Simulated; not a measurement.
This script makes vertical energies of changing the electron count of C2H7NOSn, SMILES [CH3][SnH2][O]C=N with the program's Python interface.

The script, `ip_c2h7nosn.py`:
```python
"""Vertical ionisation energy and electron affinity of C2H7NOSn."""

import dft as az
from ase import Atoms


def total_energy(molecule, charge=0, unpaired=0):
    calc = (
        molecule.calculation()
        .basis(gaussian="def2-SVPD")
        .functional("r2scan0")
    )
    if charge:
        calc = calc.charge(charge)
    if unpaired:
        calc = calc.spin("collinear", total=unpaired)
    report = calc.run(threads=1, pin="off").report
    if report["published_state_doubts"]:
        print("  doubts:", report["published_state_doubts"])
    return report["free_energy_ev"]


def main() -> None:
    atoms = Atoms(["C", "Sn", "O", "C", "N", "H", "H", "H", "H", "H", "H", "H"], positions=[
        (-0.6854, 1.4125, 0.9016),
        (1.0032, 0.2289, 0.6385),
        (0.4121, -1.6338, 0.1245),
        (-0.1712, -1.9709, -1.0322),
        (-0.5447, -1.1235, -1.9621),
        (-1.377, 1.042, 1.683),
        (-1.2736, 1.499, -0.0591),
        (-0.3863, 2.4998, 1.1725),
        (1.9034, 0.2036, 2.1866),
        (2.0199, 0.8987, -0.6018),
        (-0.5438, -3.0135, -1.1499),
        (-0.2796, -0.0979, -1.8675),
    ])
    system = az.Crystal.molecule_from_ase(atoms)

    # delta-SCF style differences, no relaxation
    parent = total_energy(system, 0, 0)
    cation = total_energy(system, 1, 1)
    print(f"E(N)   = {parent:.5f} eV")
    print(f"E(N-1) = {cation:.5f} eV  (1 unpaired)")
    print(f"vertical ionisation energy {cation - parent:.3f} eV")
    anion = total_energy(system, -1, 1)
    print(f"E(N+1) = {anion:.5f} eV  (1 unpaired)")
    print(f"vertical electron affinity {parent - anion:.3f} eV" + ("" if anion < parent else " (unbound in this basis)"))
    print(f"fundamental gap IP - EA = {cation + anion - 2 * parent:.3f} eV")


if __name__ == "__main__":
    main()
```

What does it cost to change the electron count at this fixed geometry?

At this unrelaxed geometry removing an electron costs 9.45 eV and an added one is unbound in this basis (by 0.65 eV).

What the script printed:

Running `python ip_c2h7nosn.py` prints:
```text
E(N)   = -11548.97319 eV
E(N-1) = -11539.52644 eV  (1 unpaired)
vertical ionisation energy 9.447 eV
E(N+1) = -11548.32639 eV  (1 unpaired)
vertical electron affinity -0.647 eV (unbound in this basis)
fundamental gap IP - EA = 10.094 eV
```

These settings explore the input space; basis and method may be short of convergence. The geometry is a force-field or estimated start, not a minimum of this method, and the basis set is short of its limit. All parts are taken at fixed geometry, without zero-point energy. At an unrelaxed start these energies can be a whole eV from those at the minimum, and a small affinity can change sign. def2 sets replace the cores of elements past krypton by effective core potentials. A negative electron affinity means that the anion is unbound here; its size hangs on the basis and tends to about zero as the basis grows, and so does its part in any gap built on it. Timing: 2.4 min on 1 thread of Arm Neoverse V2, with other jobs on the host, peak memory 0.96 GiB.

(Lines on the test bed's own set-up are left out of the output.)
